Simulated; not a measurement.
# ZnAuF3: one candidate of a structure search, part 3 of 4

Where does this trial cell of ZnAuF3 go when cell and atoms are let free?

DFT PBE, scalar-relativistic, plane waves, PAW. The steps go on from the part before.

## (4) Relaxation on the finer mesh

The end of the coarse run is made exact in the group found at a tolerance of 0.06 Å and reduced to its primitive cell.

input.yaml reads:

```yaml
crystal:
  lattice:
    - [5.6661564826, 0.0, 0.0]
    - [-2.8330782413, 4.9070354557, 0.0]
    - [0.0, 0.0, 5.0245869469]
  atoms:
    - { symbol: Zn, position: [0.0, 0.0, 0.0] }
    - { symbol: Au, position: [0.0, 0.0, 0.5] }
    - { symbol: F, position: [0.3224534983, 0.0, 0.0] }
    - { symbol: F, position: [0.0, 0.3224534983, 0.0] }
    - { symbol: F, position: [0.6775465017, 0.6775465017, 0.0] }
basis:
  ecutwfc: 420
kpoints:
  mp_grid: { grid: [6, 6, 6] }
hamiltonian:
  xc: pbe
scf:
  occupations: { method: gaussian, width: 0.02 }
output:
  forces: true
  stress: true
  eigenvalues: true
  write_density: true
  write_potential: true
  elf: true
  volumetric_format: npy
relax:
  adjacent_minimum: "off"
  f_tol: 0.01
  max_steps: 80
  cell: { stress_tol: 0.05 }
```

Started as:

```console
$ dft run input.yaml --threads 1 --pin off --max-ram 2560MiB --backend cpu --events-out ev --progress --plain --runs-dir out
```

The program printed:

```text
Warning: RAYON_NUM_THREADS=1 ignored (pool sized by the plan → 1); use --threads N
Engine: dft, x86_64-unknown-linux-gnu
Pseudopotentials: kind: paw
Pseudopotential: Zn, paw, valence charge 12, recommended cutoff 420 eV (normal), Zn.paw
Pseudopotential: Au, paw, valence charge 19, recommended cutoff 420 eV (normal), Au.paw
Pseudopotential: F, paw, valence charge 7, recommended cutoff 420 eV (normal), F.paw
Functional definition: PBE
  parameter kappa = 0.804
  parameter beta = 0.06672455060314922
  exchange = pbe_x(kappa = kappa, mu = beta*pi^2/3)
  correlation = pbe_c(beta = beta)
Crystal: 5 atoms, lattice volume = 139.704 Å³
Basis set: ecut = 420 eV, 2753 PW (Γ), exchange–correlation on 80×80×72 points (8 copies of the dense FFT grid, shifted against one another)
Bands: 32, of which v1, the nominal top of the filled ones, is band 26 counted from 1 (25 counted from 0)
Symmetry: 12 space group operations
Space group: P-62m (ITA 189), of the structure as read, at distance tolerance 5.2e-5 Å
k-points: 28 of 216 (time reversal used)
Non-local potential: Zn, projectors of the file, l = 0: 2, l = 1: 2, l = 2: 3, l = 3: 1
Non-local potential: Au, projectors of the file, l = 0: 3, l = 1: 2, l = 2: 2, l = 3: 1
Non-local potential: F, projectors of the file, l = 0: 2, l = 1: 2, l = 2: 1
PAW form: soft (Blöchl's): semilocal exchange-correlation on the pseudo side does not see the compensation charge
PAW one-centre angular grid: Zn, 590 points (default); XC on 64 Gauss nodes
PAW one-centre angular grid: Au, 590 points (default); XC on 64 Gauss nodes
PAW one-centre angular grid: F, 110 points (default); XC on 64 Gauss nodes
Initial density: superposition of atomic densities (neutral atoms: chi_scale 0, normalization atom), corrected by the library's trained network
Initial wavefunctions: pseudopotential atomic-orbital guess
Functional: x = pbe(κ = 0.804, μ = 0.2195149727645171), c = pbe(β = 0.06672455060314922)
SCF iter   1: F=—  HF=-18889.133274 eV  |F-HF|=—  |Δ(HF+E_count)|=         —  Δρ=9.03e-3  dr2=1.38e-1  ethr=1.77e-3  ⟨swp⟩=6.9  Hψ=4082  notcnv=0
preconditioner: auto → Resta (q_TF=auto, 2.314 Å⁻¹)  ε∞=4.2  [insulator: Δε(μ)=1.052 eV  Ē_g=11.689 eV  σ=0.020 eV  W_gap=1.00  n_scr=26 (ndim 8)  ℏωp=20.8 eV  f_vac=0.437  D(μ)=0.00/eV (n_scr^D=0)  ε∞_Penn≈4.2]
SCF iter   2: F=—  HF=-18889.101279 eV  |F-HF|=—  |Δ(HF+E_count)|=   3.20e-2  Δρ=6.00e-3  dr2=2.78e-2  ethr=2.65e-4  ⟨swp⟩=2.4  Hψ=1728  notcnv=0  defer=54
SCF iter   3: F=—  HF=-18889.093041 eV  |F-HF|=—  |Δ(HF+E_count)|=   8.24e-3  Δρ=2.38e-3  dr2=1.31e-2  ethr=5.35e-5  ⟨swp⟩=2.2  Hψ=1505  notcnv=0  defer=54
SCF iter   4: F=—  HF=-18889.089420 eV  |F-HF|=—  |Δ(HF+E_count)|=   3.62e-3  Δρ=8.53e-4  dr2=1.12e-3  ethr=2.52e-5  ⟨swp⟩=2.5  Hψ=1394  notcnv=0  defer=54
SCF iter   5: F=—  HF=-18889.089674 eV  |F-HF|=—  |Δ(HF+E_count)|=   2.54e-4  Δρ=9.66e-4  dr2=1.03e-3  ethr=2.16e-6  ⟨swp⟩=2.0  Hψ=1747  notcnv=0  defer=54
SCF iter   6: F=—  HF=-18889.089356 eV  |F-HF|=—  |Δ(HF+E_count)|=   3.18e-4  Δρ=1.14e-4  dr2=3.47e-5  ethr=1.99e-6  ⟨swp⟩=2.0  Hψ=1475  notcnv=0  defer=54
SCF iter   7: F=—  HF=-18889.089296 eV  |F-HF|=—  |Δ(HF+E_count)|=   5.91e-5  Δρ=6.74e-5  dr2=4.56e-6  ethr=6.68e-8  ⟨swp⟩=2.0  Hψ=1456  notcnv=0  defer=54
SCF iter   8: F=—  HF=-18889.089293 eV  |F-HF|=—  |Δ(HF+E_count)|=   3.20e-6  Δρ=1.04e-5  dr2=1.81e-7  ethr=8.76e-9  ⟨swp⟩=2.0  Hψ=1359  notcnv=0  defer=54
SCF iter   9: F=-18889.089293 eV  HF=-18889.089293 eV  |F-HF|=5.85e-8  |Δ(HF+E_count)|=   2.30e-7  Δρ=6.20e-6  dr2=4.94e-8  ethr=1.92e-10  ⟨swp⟩=13.9  Hψ=6348  notcnv=0
SCF 1 converged in 9 iterations: F = -18889.089293 eV  dr2 = 4.94e-8
relax step   1: F+E_penalty+E_count = -18889.08929296 eV  Δ(F+E_penalty+E_count) = +0.000e0 eV  max|allowed force component| = 3.012e-2 eV/Å  Δτ_max = 0.0000 Å  P = +0.199 GPa  Ω = 139.704 Å³  (9 SCF iters, dr2 threshold 1.00e-7 eV, accepted)
[... from here on, the SCF cycles and remarks between the steps are left out ...]
relax step   2: F+E_penalty+E_count = -18889.08769232 eV  Δ(F+E_penalty+E_count) = +1.601e-3 eV  max|allowed force component| = 1.769e-2 eV/Å  Δτ_max = 0.0106 Å  P = +0.108 GPa  Ω = 141.471 Å³  energy of the carried Pulay correction = -3.322e-3 eV  (7 SCF iters, dr2 threshold 2.11e-7 eV, accepted)
relax step   3: F+E_penalty+E_count = -18889.08430115 eV  Δ(F+E_penalty+E_count) = +3.391e-3 eV  max|allowed force component| = 3.689e-3 eV/Å  Δτ_max = 0.0136 Å  P = -0.001 GPa  Ω = 143.720 Å³  energy of the carried Pulay correction = -7.489e-3 eV  (8 SCF iters, dr2 threshold 6.81e-8 eV, accepted)
relax step   4: F+E_penalty+E_count = -18889.09353476 eV  Δ(F+E_penalty+E_count) = -9.234e-3 eV  max|allowed force component| = 4.860e-3 eV/Å  Δτ_max = 0.0000 Å  P = +0.116 GPa  Ω = 143.720 Å³  stress off target by 1.50e-1 GPa  SCF on the basis re-selected at this cell (its energy is not comparable with the rows above)  (9 SCF iters)
relax step   5: F+E_penalty+E_count = -18889.08847238 eV  Δ(F+E_penalty+E_count) = +5.062e-3 eV  max|allowed force component| = 7.668e-2 eV/Å  Δτ_max = 0.0230 Å  P = +0.184 GPa  Ω = 146.964 Å³  energy of the carried Pulay correction = -6.381e-3 eV  (8 SCF iters, dr2 threshold 5.64e-8 eV, accepted)
relax step   6: F+E_penalty+E_count = -18889.08676344 eV  Δ(F+E_penalty+E_count) = +1.709e-3 eV  max|allowed force component| = 2.121e-2 eV/Å  Δτ_max = 0.0038 Å  P = +0.054 GPa  Ω = 148.061 Å³  energy of the carried Pulay correction = -8.731e-3 eV  (6 SCF iters, dr2 threshold 3.67e-7 eV, accepted)
relax step   7: F+E_penalty+E_count = -18889.08594202 eV  Δ(F+E_penalty+E_count) = +8.214e-4 eV  max|allowed force component| = 1.663e-3 eV/Å  Δτ_max = 0.0010 Å  P = -0.003 GPa  Ω = 148.458 Å³  energy of the carried Pulay correction = -9.605e-3 eV  (7 SCF iters, dr2 threshold 2.81e-8 eV, accepted)
relax step   8: F+E_penalty+E_count = -18889.09667265 eV  Δ(F+E_penalty+E_count) = -1.073e-2 eV  max|allowed force component| = 2.683e-4 eV/Å  Δτ_max = 0.0000 Å  P = +0.058 GPa  Ω = 148.458 Å³  stress off target by 8.29e-2 GPa  SCF on the basis re-selected at this cell (its energy is not comparable with the rows above)  (9 SCF iters)
relax step   9: F+E_penalty+E_count = -18889.09202891 eV  Δ(F+E_penalty+E_count) = +4.644e-3 eV  max|allowed force component| = 9.397e-3 eV/Å  Δτ_max = 0.0175 Å  P = +0.044 GPa  Ω = 151.397 Å³  energy of the carried Pulay correction = -5.672e-3 eV  (8 SCF iters, dr2 threshold 1.72e-8 eV, accepted)
relax step  10: F+E_penalty+E_count = -18889.08835094 eV  Δ(F+E_penalty+E_count) = +3.678e-3 eV  max|allowed force component| = 2.015e-3 eV/Å  Δτ_max = 0.0093 Å  P = +0.004 GPa  Ω = 153.150 Å³  energy of the carried Pulay correction = -9.510e-3 eV  (8 SCF iters, dr2 threshold 8.30e-9 eV, accepted)
relax step  11: F+E_penalty+E_count = -18889.09846146 eV  Δ(F+E_penalty+E_count) = -1.011e-2 eV  max|allowed force component| = 3.215e-3 eV/Å  Δτ_max = 0.0000 Å  P = +0.034 GPa  Ω = 153.150 Å³  stress off target by 5.85e-2 GPa  SCF on the basis re-selected at this cell (its energy is not comparable with the rows above)  (9 SCF iters)
relax step  12: F+E_penalty+E_count = -18889.09414916 eV  Δ(F+E_penalty+E_count) = +4.312e-3 eV  max|allowed force component| = 4.271e-3 eV/Å  Δτ_max = 0.0144 Å  P = +0.013 GPa  Ω = 155.726 Å³  energy of the carried Pulay correction = -4.785e-3 eV  (8 SCF iters, dr2 threshold 8.54e-9 eV, accepted)
relax step  13: F+E_penalty+E_count = -18889.09277257 eV  Δ(F+E_penalty+E_count) = +1.377e-3 eV  max|allowed force component| = 9.403e-4 eV/Å  Δτ_max = 0.0037 Å  P = +0.001 GPa  Ω = 156.418 Å³  energy of the carried Pulay correction = -6.185e-3 eV  (9 SCF iters, accepted)
relax step  14: F+E_penalty+E_count = -18889.09931006 eV  Δ(F+E_penalty+E_count) = -6.537e-3 eV  max|allowed force component| = 1.657e-3 eV/Å  Δτ_max = 0.0000 Å  P = +0.019 GPa  Ω = 156.418 Å³  stress off target by 3.62e-2 GPa  SCF on the basis re-selected at this cell (its energy is not comparable with the rows above)  (8 SCF iters)
basis re-selected at this cell: Δ(F+E_penalty+E_count) = -6.537e-3 eV, ΔP = +0.018 GPa vs the last step (what re-selecting the basis moved, of the pressure what is left beyond the Pulay correction that the steps carried, after the strain that the cell walked since its last selection, with what the two solves' SCF thresholds leave and, on support functions, any second-order correction that the steps lacked; it is no measure of the basis error at this ecutwfc). The dense FFT grid was sized anew with the basis: this SCF ran on 45×45×36 points, the steps before it on 40×40×36, so part of this shift can come from that change (see relax.cell in the input reference). This SCF's stress stands 3.62e-2 GPa from its target on what of the cell is left free (relax.cell.stress_tol is 5.00e-2 GPa) and its largest allowed force component is 1.66e-3 eV/Å (relax.f_tol is 1.00e-2 eV/Å): within both
WARN: The output density's exchange-correlation potential varies sharply where the density is thin. Do not read a vacuum level from v_tot or v_xc, or from such a field of the output density. On a cell that repeats whose density bears no net charge and no dipole along the vacuum's axis use v_es (v_loc + v_h of the components); under efield.dipole_correction with no amplitude use v_es + v_field, which holds any external_charges[].barrier, or the levels of the report's work_function block, which leave it out; under a non-zero efield.amplitude the vacuum is tilted and has no level; on a cell that repeats and bears such a dipole with no correction it is tilted too, and efield.dipole_correction with no amplitude gives each side of its ramp a level where efield: is served; in a cell that repeats whose density bears a net charge (total_charge, or a fill off its count) it is curved and has none; of a slab under crystal.periodic whose density bears no net charge use v_es, which has a level on each side, short of where the two are joined; of another it falls or rises all the way out and has none; of a slab beside external_charges read slab_vacuum_level instead, which it has where they leave it neutral. The grid or the basis barely resolves most such structure, and the values can differ between equally converged runs; as a rule a tighter scf.convergence.dr2_threshold does not remove it. Where the density itself ripples (under the LDA too) a higher basis.ecutwfc lessens it. The files hold the spikes' plane waves up to the density's cutoff. Files: v_tot_of_output_density and the like, and their columns of v_z.tsv (output.write_potential); v_xc_of_output_density and the like, and their columns of v_comp_z.tsv (output.write_potential_components). Measured: with its Gaussian average of σ = 0.25 Å subtracted twice, the exchange-correlation potential is over 0.1 eV at 2426 of the grid points where the equally averaged density (valence and model cores) is under 1e-3 e/Å³, and 1.45 eV at the most among them, at an averaged density of 3.6e-4 e/Å³. The input density's (outcome.potential() and, of a run that writes arrays, v_tot and v_xc) is over 0.1 eV, so measured, at 2426 points of its own thin density, 1.46 eV at the most. See output.write_potential in the manual, Limitations
SCF converged after 8 iterations
Free energy (F): -18889.099310 eV
Harris-Foulkes:  -18889.099310 eV  (|F-HF|=2.55e-11)
Internal energy: -18889.099310 eV  (E = F + TS)
E sigma→0 (E₀):  -18889.099310 eV
Fermi energy:    -1.805904 eV
--- Per-component energies (eV) ---
  E_band       = -850.043169
  E_kinetic    = 1348.808206
  E_local      = -9616.056101  (includes V_loc(G=0)·N_el)
  E_nonlocal   = 913.967184
  E_hartree    = 4042.707859
  E_xc         = -597.961487
  E_vxc        = -624.717788  (∫ρ·V_xc dr)
  E_paw        = -12136.870184  (= ΣΔE_a)
  E_vpaw       = -957.467138  (= ΣTr[D̂ρ^β])
  E_aug_tail   = 0.007058  (compensation charges beyond the density's cutoff)
  E_ewald      = -2843.701844
  E_smearing   = -0.000000  (= −TS)
  E_closure    = -0.000000  (closes the sum)
  Σ components = -18889.099310   (vs F -18889.099310, Δ=0.00e0)
--- Forces (eV/Å), atoms counted from 1 ---
  atom   1  Zn    -0.00000000    -0.00000000     0.00000000
  atom   2  Au    -0.00000000    -0.00000000     0.00000000
  atom   3  F      0.00165727     0.00000000     0.00000000
  atom   4  F     -0.00082863     0.00143524     0.00000000
  atom   5  F     -0.00082863    -0.00143524    -0.00000000
  max |Σ_I F_I| component: 1.73e-18 eV/Å
--- Stress (GPa, compression-positive) ---
        0.036150      -0.000000       0.000000
       -0.000000       0.036150       0.000000
        0.000000       0.000000      -0.014741
  P = ⅓ Tr σ = 0.0192 GPa (0.192 kbar)
--- Band table (eV; the first three rows and the last of 28) ---
  k-point 0: bands = ["-104.9683", "-56.6647", "-56.4313", "-56.4313", "-22.3377", "-22.1728", "-22.1728", "-7.5825", "-6.9116", "-6.9116", "-6.7624", "-6.7624", "-6.1994", "-3.9864", "-3.9864", "-3.8698", "-3.6844", "-3.6844", "-3.3876", "-3.3876", "-3.0366", "-3.0347", "-2.8258", "-2.8258", "-2.3028", "-2.3028", "-1.3115", "3.6123", "5.1351", "5.1351", "6.4262", "7.2636"]
[... 3 lines left out ...]
--- Relaxed structure (10 steps of the walk, 10 accepted, 4 SCFs on fresh bases) ---
  F+E_penalty+E_count = -18889.09931006 eV   max|allowed force component| = 1.657e-3 eV/Å   (the final SCF, on the basis selected at the relaxed cell)
  cell:  # Å, volume = 156.4178 Å³
    - [5.989077479789991, -2.8041317268059034e-34, 0.0]
    - [-2.9945387398949954, 5.186693242731415, 0.0]
    - [0.0, 0.0, 5.035418153793031]
  atoms:
    - { symbol: Zn, position: [2.808877072893462e-20, -6.628455300158655e-20, 0.0] }
    - { symbol: Au, position: [2.8088770728934976e-20, -6.628455300158661e-20, 0.5] }
    - { symbol: F, position: [0.30536749125350215, -6.628455300158663e-20, 0.0] }
    - { symbol: F, position: [0.0, 0.30536749125350215, 0.0] }
    - { symbol: F, position: [0.6946325087464977, 0.6946325087464977, 0.0] }
```

Wall time 98 s (1 thread of Intel Xeon Platinum 8488C (Sapphire Rapids), shared host); peak memory 0.51 GiB.

The steps of the relaxation:

| step | E - E(step 1) (eV/cell) | largest force component (eV/Å) | pressure (GPa) | volume (Å³) |
| --- | --- | --- | --- | --- |
| 1 | 0.0000 | 0.0301 | 0.20 | 139.70 |
| 2 | 0.0016 | 0.0177 | 0.11 | 141.47 |
| 3 | 0.0050 | 0.0037 | 0.00 | 143.72 |
| 4 | -0.0042 | 0.0049 | 0.12 | 143.72 |
| 5 | 0.0008 | 0.0767 | 0.18 | 146.96 |
| 6 | 0.0025 | 0.0212 | 0.05 | 148.06 |
| 7 | 0.0034 | 0.0017 | 0.00 | 148.46 |
| 8 | -0.0074 | 0.0003 | 0.06 | 148.46 |
| 9 | -0.0027 | 0.0094 | 0.04 | 151.40 |
| 10 | 0.0009 | 0.0020 | 0.00 | 153.15 |
| 11 | -0.0092 | 0.0032 | 0.03 | 153.15 |
| 12 | -0.0049 | 0.0043 | 0.01 | 155.73 |
| 13 | -0.0035 | 0.0009 | 0.00 | 156.42 |
| 14 | -0.0100 | 0.0017 | 0.02 | 156.42 |

Step 1 is the start. Steps 4, 8, 11, 14 each repeat the geometry before them on a plane-wave basis chosen anew, so the energy can jump there without any move. The walk judges its steps with a correction for the finite basis (Pulay term) that this column leaves out, so accepted steps can climb here and lower ones be refused.

|  | before | after | change |
| --- | --- | --- | --- |
| a (Å) | 5.666 | 5.989 | +5.7 % |
| b (Å) | 5.666 | 5.989 | +5.7 % |
| c (Å) | 5.025 | 5.035 | +0.2 % |
| volume (Å³/atom) | 27.94 | 31.28 | +12.0 % |
| shortest distance (Å) | 1.827 | 1.829 | +0.1 % |
| space group (0.01 Å) | P-62m | P-62m | same |

The end holds layers, chains or molecules that no bond joins, and this functional has no dispersion term, so the space between them comes out too large.

The run keeps the 12 symmetry operations of the start, so it could not have lowered the symmetry.

Density in a lattice plane of the grid's cell (edges 5.99 and 5.04 Å, at 1.000 of the third edge), which holds Zn and Au and F.

Ten even steps from '0' (0.00 e/Å³) to '9' (45.94 e/Å³):
```
320000011000000000000002
000000000000000000000000
000000000000000000000000
000000000000000000000000
000000000000000000000000
100000000000000000000000
221000000000000000000012
321000000000000000000012
221000000000000000000012
100000000000000000000000
000000000000000000000000
000000000000000000000000
000000000000000000000000
000000000000000000000000
320000011000000000000002
951000122100000000000015
```
Columns run along the first of these edges and rows up along the second, over one cell in 24 and 16 even steps from the bottom left corner. Atoms in the plane (fractional): Zn at (0.00, 0.00), Au at (0.00, 0.50), F at (0.31, 0.00).

ELF in the same plane.

Ten even steps from '0' (0.00) to '9' (0.81):
```
000148989996300000011110
111126999975200000001221
222113567642100000001122
222111122211000000001122
443210000000000000012334
665431000000000000123456
877642100000000001124677
987642100000000001134678
877642100000000001124677
665431000000000000123456
443210000000000000012334
222111122211000000001122
222113567642100000001122
111126999975200000001221
000148989996300000011110
000149757997400000011100
```
Columns run along the first of these edges and rows up along the second, over one cell in 24 and 16 even steps from the bottom left corner. Atoms in the plane (fractional): Zn at (0.00, 0.00), Au at (0.00, 0.50), F at (0.31, 0.00).

Both are smooth fields of the valence electrons: close to the nuclei they are not physical.

Outside the cores ELF peaks at 0.85 beside F, off the lines to its neighbours, 0.6 Å from F.

## (5) Variant: hubbard.sites [{species: Au, l: d, u_eff: 4.0}], hubbard.double_counting fll, lower_state_search off

input.yaml reads:

```yaml
crystal:
  lattice:
    - [5.9890774798, 0.0, 0.0]
    - [-2.9945387399, 5.1866932427, 0.0]
    - [0.0, 0.0, 5.0354181538]
  atoms:
    - { symbol: Zn, position: [0.0, 0.0, 0.0] }
    - { symbol: Au, position: [0.0, 0.0, 0.5] }
    - { symbol: F, position: [0.3053674913, 0.0, 0.0] }
    - { symbol: F, position: [0.0, 0.3053674913, 0.0] }
    - { symbol: F, position: [0.6946325087, 0.6946325087, 0.0] }
basis:
  ecutwfc: 420
kpoints:
  mp_grid: { grid: [6, 6, 6] }
hamiltonian:
  xc: pbe
  hubbard: { sites: [{ species: Au, l: d, u_eff: 4.0 }], double_counting: fll }
scf:
  occupations: { method: gaussian, width: 0.02 }
  lower_state_search: "off"
output:
  forces: true
  eigenvalues: true
  stress: true
```

Started as:

```console
$ dft run input.yaml --threads 1 --pin off --max-ram 2560MiB --backend cpu --events-out ev --progress --plain --runs-dir out
```

The program printed (excerpt; [...] marks lines left out):

```text
Warning: RAYON_NUM_THREADS=1 ignored (pool sized by the plan → 1); use --threads N
Zn: projections on atomic orbitals take those of the free atom [Ar] 3d10 4s2, of charge +0.00 (hamiltonian.pseudopotentials.projection_atoms); the dataset's partial waves leave at most 6.8e-7 of an orbital's norm unspanned inside its sphere
[...]
  atom   2  Au    -0.00000000     0.00000000     0.00000000
  atom   3  F     -0.04032018     0.00000000     0.00000000
  atom   4  F      0.02016009    -0.03491830     0.00000000
  atom   5  F      0.02016009     0.03491830     0.00000000
[...]
--- Stress (GPa, compression-positive) ---
       -0.087356      -0.000000       0.000000
        0.000000      -0.087356       0.000000
        0.000000       0.000000       0.308150
  P = ⅓ Tr σ = 0.0445 GPa (0.445 kbar)
--- Band table (eV; the first three rows and the last of 28) ---
[...]
Occupation matrices written to <dir>
```

It took 9.5 s on 1 thread of Intel Xeon Platinum 8488C (Sapphire Rapids), shared host; peak memory 0.54 GiB.

```
    run     ending                                         energy change  pressure (GPa)  gap (eV)  force (eV/Å)  cycles   time
 step 4  converged                                                     0             0.0      0.99          0.00       -   98 s
variant  converged  +14.5 meV/atom (U changed: no physical gain or loss)             0.0      1.01          0.04      11  9.5 s
```

Changing the Hubbard U and search for lower states moves the energy by +14.5 meV/atom, and the gap on the mesh goes from 0.99 to 1.01 eV and the largest force goes from 0.00 to 0.04 eV/Å. The U term adds an energy of its own, so the shift says nothing about which run is better.

(Part 3 of 4 ends here.)
